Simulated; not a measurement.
# SiSe3: which structure is lowest, part 2 of 4

2 trial structures of SiSe3 are relaxed, then compared.

DFT PBE, scalar-relativistic, plane waves, PAW.

### Step 4. Relaxing cell and atoms (candidate A)

Contents of input.yaml:

```yaml
crystal:
  lattice:
    - [4.3343080213, 0.0, 0.0]
    - [0.0, 4.3343080213, 0.0]
    - [0.0, 0.0, 4.3343080213]
  atoms:
    - { symbol: Si, position: [0.0, 0.0, 0.0] }
    - { symbol: Se, position: [0.0, 0.5, 0.5] }
    - { symbol: Se, position: [0.5, 0.0, 0.5] }
    - { symbol: Se, position: [0.5, 0.5, 0.0] }
basis:
  ecutwfc: 420
kpoints:
  mp_grid: { grid: [10, 10, 10] }
hamiltonian:
  xc: pbe
scf:
  occupations: { method: gaussian, width: 0.1 }
output:
  forces: true
  stress: true
  eigenvalues: true
relax:
  adjacent_minimum: "off"
  f_tol: 0.01
  max_steps: 80
  cell: { stress_tol: 0.05 }
```

Standard output:

```text
Warning: RAYON_NUM_THREADS=1 ignored (pool sized by the plan → 1); use --threads N
Engine: dft, x86_64-unknown-linux-gnu
Pseudopotentials: kind: paw
Pseudopotential: Si, paw, valence charge 4, recommended cutoff 420 eV (normal), Si.paw
Pseudopotential: Se, paw, valence charge 16, recommended cutoff 420 eV (normal), Se.paw
Functional definition: PBE
  parameter kappa = 0.804
  parameter beta = 0.06672455060314922
  exchange = pbe_x(kappa = kappa, mu = beta*pi^2/3)
  correlation = pbe_c(beta = beta)
Crystal: 4 atoms, lattice volume = 81.425 Å³
Basis set: ecut = 420 eV, 1575 PW (Γ), exchange–correlation on 60×60×60 points (8 copies of the dense FFT grid, shifted against one another)
Bands: 32, of which v1, the nominal top of the filled ones, is band 26 counted from 1 (25 counted from 0)
Symmetry: 48 space group operations
Space group: Pm-3m (ITA 221), of the structure as read, at distance tolerance 4.3e-5 Å
k-points: 56 of 1000
Non-local potential: Si, projectors of the file, l = 0: 2, l = 1: 2, l = 2: 2
Non-local potential: Se, projectors of the file, l = 0: 2, l = 1: 2, l = 2: 3, l = 3: 1
PAW form: soft (Blöchl's): semilocal exchange-correlation on the pseudo side does not see the compensation charge
PAW one-centre angular grid: Si, 110 points (default); XC on 64 Gauss nodes
PAW one-centre angular grid: Se, 590 points (default); XC on 64 Gauss nodes
Initial density: superposition of atomic densities (neutral atoms: chi_scale 0, normalization atom), corrected by the library's trained network
Initial wavefunctions: pseudopotential atomic-orbital guess
Functional: x = pbe(κ = 0.804, μ = 0.2195149727645171), c = pbe(β = 0.06672455060314922)
SCF iter   1: F=—  HF=-17040.264949 eV  |F-HF|=—  |Δ(HF+E_count)|=         —  Δρ=2.49e-3  dr2=8.70e-3  ethr=1.77e-3  ⟨swp⟩=6.6  Hψ=7308  notcnv=0
preconditioner: auto → Kerker (q_TF=auto, 2.532 Å⁻¹)  [metal: Δε(μ)=0.012 eV  Ē_g=8.943 eV  σ=0.100 eV  W_gap=0.07  n_scr=26 (ndim 8)  ℏωp=19.3 eV  f_vac=0.000  D(μ)=2.84/eV (n_scr^D=18)]
SCF iter   2: F=—  HF=-17040.263878 eV  |F-HF|=—  |Δ(HF+E_count)|=   1.07e-3  Δρ=1.41e-3  dr2=2.44e-3  ethr=1.67e-5  ⟨swp⟩=1.3  Hψ=2261  notcnv=0
SCF iter   3: F=—  HF=-17040.263935 eV  |F-HF|=—  |Δ(HF+E_count)|=   5.66e-5  Δρ=3.56e-4  dr2=2.07e-4  ethr=4.70e-6  ⟨swp⟩=2.9  Hψ=3252  notcnv=0
SCF iter   4: F=—  HF=-17040.263852 eV  |F-HF|=—  |Δ(HF+E_count)|=   8.30e-5  Δρ=1.75e-4  dr2=3.53e-5  ethr=3.97e-7  ⟨swp⟩=2.0  Hψ=3190  notcnv=0
SCF iter   5: F=—  HF=-17040.263762 eV  |F-HF|=—  |Δ(HF+E_count)|=   8.97e-5  Δρ=4.40e-5  dr2=2.49e-6  ethr=6.78e-8  ⟨swp⟩=3.0  Hψ=3381  notcnv=0
SCF iter   6: F=—  HF=-17040.263761 eV  |F-HF|=—  |Δ(HF+E_count)|=   9.91e-7  Δρ=1.33e-5  dr2=2.09e-7  ethr=4.79e-9  ⟨swp⟩=2.0  Hψ=3207  notcnv=0
SCF iter   7: F=-17040.263761 eV  HF=-17040.263761 eV  |F-HF|=2.20e-9  |Δ(HF+E_count)|=   1.03e-8  Δρ=3.05e-6  dr2=9.74e-9  ethr=1.92e-10  ⟨swp⟩=6.6  Hψ=7292  notcnv=0
SCF 1 converged in 7 iterations: F = -17040.263761 eV  dr2 = 9.74e-9
relax step   1: F+E_penalty+E_count = -17040.26376136 eV  Δ(F+E_penalty+E_count) = +0.000e0 eV  max|allowed force component| = 6.738e-31 eV/Å  Δτ_max = 0.0000 Å  P = -0.898 GPa  Ω = 81.425 Å³  (7 SCF iters, dr2 threshold 1.00e-7 eV, accepted)
Crystal: 4 atoms, lattice volume = 79.732 Å³
Basis set: ecut = 420 eV, 1551 PW (Γ), exchange–correlation on 60×60×60 points (8 copies of the dense FFT grid, shifted against one another)
Initial density: handed on by an earlier stage of this run
Initial wavefunctions: those handed on with the density
iter 1 solved again at ethr=3.89e-6 eV; its pass at ethr=3.10e-3 eV (dr2=2.02e-3 eV) is discarded
SCF iter   1: F=—  HF=-17040.267194 eV  |F-HF|=—  |Δ(HF+E_count)|=         —  Δρ=8.96e-4  dr2=2.11e-3  ethr=3.89e-6  ⟨swp⟩=1.5  Hψ=7908  notcnv=0
preconditioner: auto → Kerker (q_TF=auto, 2.541 Å⁻¹)  [metal: Δε(μ)=0.017 eV  Ē_g=9.031 eV  σ=0.100 eV  W_gap=0.09  n_scr=26 (ndim 8)  ℏωp=19.5 eV  f_vac=0.000  D(μ)=2.93/eV (n_scr^D=26)]
SCF iter   2: F=—  HF=-17040.266829 eV  |F-HF|=—  |Δ(HF+E_count)|=   3.65e-4  Δρ=4.70e-4  dr2=6.31e-4  ethr=3.89e-6  ⟨swp⟩=1.0  Hψ=1794  notcnv=0
SCF iter   3: F=—  HF=-17040.266679 eV  |F-HF|=—  |Δ(HF+E_count)|=   1.50e-4  Δρ=1.06e-4  dr2=1.85e-5  ethr=1.21e-6  ⟨swp⟩=2.0  Hψ=2043  notcnv=0
SCF iter   4: F=—  HF=-17040.266602 eV  |F-HF|=—  |Δ(HF+E_count)|=   7.64e-5  Δρ=4.79e-5  dr2=2.69e-6  ethr=3.56e-8  ⟨swp⟩=2.0  Hψ=3221  notcnv=0
SCF iter   5: F=-17040.266601 eV  HF=-17040.266601 eV  |F-HF|=1.46e-8  |Δ(HF+E_count)|=   1.01e-6  Δρ=1.85e-5  dr2=3.36e-7  ethr=7.69e-10  ⟨swp⟩=6.1  Hψ=8064  notcnv=0
SCF 2 converged in 5 iterations: F = -17040.266601 eV  dr2 = 3.36e-7
relax step   2: F+E_penalty+E_count = -17040.26660147 eV  Δ(F+E_penalty+E_count) = -2.840e-3 eV  max|allowed force component| = 2.432e-30 eV/Å  Δτ_max = 0.0000 Å  P = +0.404 GPa  Ω = 79.732 Å³  energy of the carried Pulay correction = +1.126e-4 eV  (5 SCF iters, dr2 threshold 4.00e-7 eV, accepted)
Crystal: 4 atoms, lattice volume = 80.250 Å³
iter 1 solved again at ethr=3.68e-7 eV; its pass at ethr=3.10e-3 eV (dr2=1.91e-4 eV) is discarded
SCF iter   1: F=—  HF=-17040.267331 eV  |F-HF|=—  |Δ(HF+E_count)|=         —  Δρ=2.77e-4  dr2=2.01e-4  ethr=3.68e-7  ⟨swp⟩=2.1  Hψ=7966  notcnv=0
preconditioner: auto → Kerker (q_TF=auto, 2.538 Å⁻¹)  [metal: Δε(μ)=0.016 eV  Ē_g=9.007 eV  σ=0.100 eV  W_gap=0.09  n_scr=26 (ndim 8)  ℏωp=19.4 eV  f_vac=0.000  D(μ)=2.89/eV (n_scr^D=26)]
SCF iter   2: F=—  HF=-17040.267219 eV  |F-HF|=—  |Δ(HF+E_count)|=   1.12e-4  Δρ=1.48e-4  dr2=6.21e-5  ethr=3.68e-7  ⟨swp⟩=1.0  Hψ=1794  notcnv=0
SCF iter   3: F=—  HF=-17040.267204 eV  |F-HF|=—  |Δ(HF+E_count)|=   1.48e-5  Δρ=3.09e-5  dr2=1.28e-6  ethr=1.19e-7  ⟨swp⟩=2.0  Hψ=2085  notcnv=0
SCF iter   4: F=-17040.267204 eV  HF=-17040.267204 eV  |F-HF|=1.78e-7  |Δ(HF+E_count)|=   2.33e-7  Δρ=1.29e-5  dr2=1.95e-7  ethr=7.69e-10  ⟨swp⟩=5.5  Hψ=7924  notcnv=0
SCF 3 converged in 4 iterations: F = -17040.267204 eV  dr2 = 1.95e-7
relax step   3: F+E_penalty+E_count = -17040.26720361 eV  Δ(F+E_penalty+E_count) = -6.021e-4 eV  max|allowed force component| = 2.367e-30 eV/Å  Δτ_max = 0.0000 Å  P = -0.008 GPa  Ω = 80.250 Å³  energy of the carried Pulay correction = +7.788e-5 eV  (4 SCF iters, dr2 threshold 4.00e-7 eV, accepted)
Initial wavefunctions: pseudopotential atomic-orbital guess (no wavefunctions were taken with the density)
iter 1 solved again at ethr=5.07e-8 eV; its pass at ethr=3.10e-3 eV (dr2=2.64e-5 eV) is discarded
SCF iter   1: F=—  HF=-17040.267204 eV  |F-HF|=—  |Δ(HF+E_count)|=         —  Δρ=1.45e-5  dr2=2.13e-7  ethr=5.07e-8  ⟨swp⟩=3.0  Hψ=11626  notcnv=0
preconditioner: auto → Kerker (q_TF=auto, 2.538 Å⁻¹)  [metal: Δε(μ)=0.019 eV  Ē_g=9.005 eV  σ=0.100 eV  W_gap=0.10  n_scr=26 (ndim 8)  ℏωp=19.4 eV  f_vac=0.000  D(μ)=2.90/eV (n_scr^D=26)]
SCF iter   2: F=—  HF=-17040.267125 eV  |F-HF|=—  |Δ(HF+E_count)|=   7.88e-5  Δρ=8.95e-6  dr2=1.02e-7  ethr=4.09e-10  ⟨swp⟩=2.7  Hψ=3198  notcnv=0
SCF iter   3: F=—  HF=-17040.267125 eV  |F-HF|=—  |Δ(HF+E_count)|=   3.89e-9  Δρ=3.89e-6  dr2=2.15e-8  ethr=1.96e-10  ⟨swp⟩=1.1  Hψ=1853  notcnv=0
SCF iter   4: F=—  HF=-17040.267125 eV  |F-HF|=—  |Δ(HF+E_count)|=   3.67e-9  Δρ=8.87e-7  dr2=7.44e-10  ethr=4.14e-11  ⟨swp⟩=2.7  Hψ=3280  notcnv=0
SCF iter   5: F=—  HF=-17040.267125 eV  |F-HF|=—  |Δ(HF+E_count)|=  2.91e-10  Δρ=3.04e-7  dr2=9.27e-11  ethr=1.43e-12  ⟨swp⟩=2.5  Hψ=2964  notcnv=0
SCF iter   6: F=-17040.267125 eV  HF=-17040.267125 eV  |F-HF|=7.28e-12  |Δ(HF+E_count)|=  2.18e-11  Δρ=6.11e-8  dr2=2.84e-12  ethr=1.00e-12  ⟨swp⟩=4.1  Hψ=6353  notcnv=0
SCF 4 converged in 6 iterations: F = -17040.267125 eV  dr2 = 2.84e-12
relax step   4: F+E_penalty+E_count = -17040.26712498 eV  Δ(F+E_penalty+E_count) = +7.863e-5 eV  max|allowed force component| = 1.923e-30 eV/Å  Δτ_max = 0.0000 Å  P = -0.008 GPa  Ω = 80.250 Å³  stress off target by 8.25e-3 GPa  SCF on the basis re-selected at this cell (its energy is not comparable with the rows above)  (6 SCF iters)
basis re-selected at this cell: Δ(F+E_penalty+E_count) = +7.863e-5 eV, ΔP = -0.000 GPa vs the last step (what re-selecting the basis moved, of the pressure what is left beyond the Pulay correction that the steps carried, after the strain that the cell walked since its last selection, with what the two solves' SCF thresholds leave and, on support functions, any second-order correction that the steps lacked; it is no measure of the basis error at this ecutwfc). This SCF's stress stands 8.25e-3 GPa from its target on what of the cell is left free (relax.cell.stress_tol is 5.00e-2 GPa) and its largest allowed force component is 1.92e-30 eV/Å (relax.f_tol is 1.00e-2 eV/Å): within both
SCF converged after 6 iterations
Free energy (F): -17040.267125 eV
Harris-Foulkes:  -17040.267125 eV  (|F-HF|=7.28e-12)
Internal energy: -17040.252623 eV  (E = F + TS)
E sigma→0 (E₀):  -17040.259874 eV
Entropy (-TS):   -0.014502 eV (-3.626 meV/atom)
Fermi energy:    10.363346 eV
--- Per-component energies (eV) ---
  E_band       = -1048.814340
  E_kinetic    = 386.776705
  E_local      = -6963.767351  (includes V_loc(G=0)·N_el)
  E_nonlocal   = -1756.503066
  E_hartree    = 3486.115871
  E_xc         = -365.076934
  E_vxc        = -337.591615  (∫ρ·V_xc dr)
  E_paw        = -6247.871063  (= ΣΔE_a)
  E_vpaw       = 650.041100  (= ΣTr[D̂ρ^β])
  E_aug_tail   = -0.001766  (compensation charges beyond the density's cutoff)
  E_ewald      = -5579.925017
  E_smearing   = -0.014502  (= −TS)
  E_closure    = 0.000000  (closes the sum)
  Σ components = -17040.267125   (vs F -17040.267125, Δ=0.00e0)
--- Forces (eV/Å), atoms counted from 1 ---
  atom   1  Si     0.00000000    -0.00000000     0.00000000
  atom   2  Se    -0.00000000     0.00000000     0.00000000
  atom   3  Se    -0.00000000     0.00000000    -0.00000000
  atom   4  Se    -0.00000000     0.00000000    -0.00000000
  max |Σ_I F_I| component: 4.54e-30 eV/Å
--- Stress (GPa, compression-positive) ---
       -0.008248       0.000000      -0.000000
        0.000000      -0.008248       0.000000
       -0.000000       0.000000      -0.008248
  P = ⅓ Tr σ = -0.0082 GPa (-0.082 kbar)
--- Band table (eV; the first three rows and the last of 56) ---
  k-point 0: bands = ["-38.0524", "-38.0447", "-38.0447", "-38.0387", "-38.0387", "-38.0387", "-38.0235", "-38.0235", "-38.0235", "-37.9870", "-37.9870", "-37.9854", "-37.9854", "-37.9854", "-37.9791", "-5.4135", "-1.3585", "-1.3585", "4.3337", "4.6372", "4.6372", "4.6372", "9.4041", "9.4041", "9.4041", "10.6168", "10.6168", "10.6168", "14.8227", "14.8227", "14.9339", "14.9339"]
  k-point 1: bands = ["-38.0522", "-38.0449", "-38.0447", "-38.0387", "-38.0383", "-38.0383", "-38.0239", "-38.0239", "-38.0235", "-37.9870", "-37.9868", "-37.9854", "-37.9854", "-37.9854", "-37.9792", "-5.3513", "-1.5137", "-1.3457", "3.8563", "4.7084", "4.7084", "5.3777", "9.1997", "9.2655", "9.2655", "10.3626", "10.5085", "10.5085", "14.5159", "14.6757", "14.6757", "15.1850"]
  k-point 2: bands = ["-38.0517", "-38.0453", "-38.0447", "-38.0387", "-38.0373", "-38.0373", "-38.0249", "-38.0249", "-38.0235", "-37.9869", "-37.9863", "-37.9854", "-37.9854", "-37.9854", "-37.9797", "-5.1677", "-1.9293", "-1.3115", "3.5189", "4.9200", "4.9200", "6.4320", "8.7436", "8.7714", "8.7714", "9.8236", "10.4517", "10.4517", "13.7967", "14.1648", "14.1648", "15.6868"]
  k-point 55: bands = ["-38.0478", "-38.0478", "-38.0478", "-38.0319", "-38.0319", "-38.0319", "-38.0303", "-38.0303", "-38.0303", "-37.9883", "-37.9841", "-37.9841", "-37.9836", "-37.9836", "-37.9836", "-2.6453", "-2.6453", "-2.6453", "3.3671", "3.3817", "3.8700", "3.8700", "3.8700", "12.0455", "12.0455", "12.0583", "12.0583", "12.0583", "14.8004", "14.8004", "14.8004", "18.4443"]
--- Relaxed structure (3 steps of the walk, 3 accepted, 1 SCFs on fresh bases) ---
  F+E_penalty+E_count = -17040.26712498 eV   max|allowed force component| = 1.923e-30 eV/Å   (the final SCF, on the basis selected at the relaxed cell)
  cell:  # Å, volume = 80.2497 Å³
    - [4.31334862534052, 2.5679065925163143e-34, 2.5679065925163143e-34]
    - [2.5679065925163143e-34, 4.31334862534052, 0.0]
    - [2.5679065925163143e-34, 0.0, 4.31334862534052]
  atoms:
    - { symbol: Si, position: [-7.232184668883281e-36, 4.917885574846984e-37, 4.050023414583166e-37] }
    - { symbol: Se, position: [3.645021073122538e-36, 0.5, 0.5] }
    - { symbol: Se, position: [0.5, -4.339310801338297e-37, 0.5] }
    - { symbol: Se, position: [0.5, 0.5, -5.785747735199837e-38] }
```

Wall time 22 s (1 thread of an x86-64 CPU, shared host); peak memory 0.56 GiB.

The steps of the relaxation:

```
step  energy from step 1 (eV/cell)  largest force component (eV/Å)  pressure (GPa)  volume (Å³)
   1                        0.0000                          0.0000           -0.90        81.43
   2                       -0.0028                          0.0000            0.40        79.73
   3                       -0.0034                          0.0000           -0.01        80.25
   4                       -0.0034                          0.0000           -0.01        80.25
```

Step 1 is the start. Step 4 repeats the geometry before it on a plane-wave basis chosen anew for that cell, so its energy need not be comparable with the rows above.

|  | before | after | change |
| --- | --- | --- | --- |
| a (Å) | 4.334 | 4.313 | -0.5 % |
| b (Å) | 4.334 | 4.313 | -0.5 % |
| c (Å) | 4.334 | 4.313 | -0.5 % |
| volume (Å³/atom) | 20.36 | 20.06 | -1.4 % |
| shortest distance (Å) | 3.065 | 3.050 | -0.5 % |
| space group (0.01 Å) | Pm-3m | Pm-3m | same |

Forces and stress were held to the start's 48 operations: a distortion of lower symmetry was not tested.

### Step 5. Candidate B: Ni3Sn (D0_19) type (P6_3/mmc, No. 194)

Symmetry: P6_3/mmc, No. 194, hexagonal system. Conventional cell: a = 6.481 Å, b = 6.481 Å, c = 5.202 Å, α = 90.00°, β = 90.00°, γ = 120.00°. Around Si (site symmetry -6m2) lie 12 Se at 3.20 to 3.24 Å. Around Se (site symmetry mm2) lie 4 Si at 3.20 to 3.24 Å and 8 Se at 3.21 to 3.25 Å.

```
CELL_PARAMETERS angstrom
6.48077 0.00000 0.00000
-3.24038 5.61251 0.00000
0.00000 0.00000 5.20182
ATOMIC_POSITIONS crystal
Si 0.33333 0.66667 0.25000
Si 0.66667 0.33333 0.75000
Se 0.83300 0.66600 0.25000
Se 0.16700 0.83300 0.75000
Se 0.33400 0.16700 0.25000
Se 0.16700 0.33400 0.75000
Se 0.83300 0.16700 0.25000
Se 0.66600 0.83300 0.75000
```

### Step 6. Probe: one point at the start (candidate B)

Contents of input.yaml:

```yaml
crystal:
  lattice:
    - [6.4807690912, 0.0, 0.0]
    - [-3.2403845456, 5.612510669, 0.0]
    - [0.0, 0.0, 5.2018171285]
  atoms:
    - { symbol: Si, position: [0.3333333333, 0.6666666667, 0.25] }
    - { symbol: Si, position: [0.6666666667, 0.3333333333, 0.75] }
    - { symbol: Se, position: [0.833, 0.666, 0.25] }
    - { symbol: Se, position: [0.167, 0.833, 0.75] }
    - { symbol: Se, position: [0.334, 0.167, 0.25] }
    - { symbol: Se, position: [0.167, 0.334, 0.75] }
    - { symbol: Se, position: [0.833, 0.167, 0.25] }
    - { symbol: Se, position: [0.666, 0.833, 0.75] }
basis:
  ecutwfc: 420
kpoints:
  mp_grid: { grid: [3, 3, 4] }
hamiltonian:
  xc: pbe
scf:
  occupations: { method: gaussian, width: 0.1 }
  lower_state_search: "off"
output:
  forces: true
  stress: true
  eigenvalues: true
```

Standard output, shortened:

```text
Warning: RAYON_NUM_THREADS=1 ignored (pool sized by the plan → 1); use --threads N
[...]
[... 4 set-up lines as earlier in the session ...]
[...]
Crystal: 8 atoms, lattice volume = 189.208 Å³
[...]
  atom   5  Se     0.51816223     0.29916110     0.00000000
  atom   6  Se     0.00000000     0.59832220     0.00000000
  atom   7  Se    -0.51816223     0.29916110     0.00000000
  atom   8  Se    -0.51816223    -0.29916110     0.00000000
[...]
--- Stress (GPa, compression-positive) ---
       -8.542712      -0.000000       0.000000
        0.000000      -8.542712       0.000000
        0.000000       0.000000      -7.744965
  P = ⅓ Tr σ = -8.2768 GPa (-82.768 kbar)
--- Band table (eV; the first three rows and the last of 9) ---
[...]
```

Wall time 5.2 s (1 thread of an x86-64 CPU, shared host); peak memory 0.59 GiB.

From the probe: pressure -8.3 GPa, largest force 0.60 eV/Å, gap on this mesh none (metal). With stress or forces this large, a rough relaxation on a coarse mesh goes ahead of the careful one.

(Continued in part 3 of 4.)
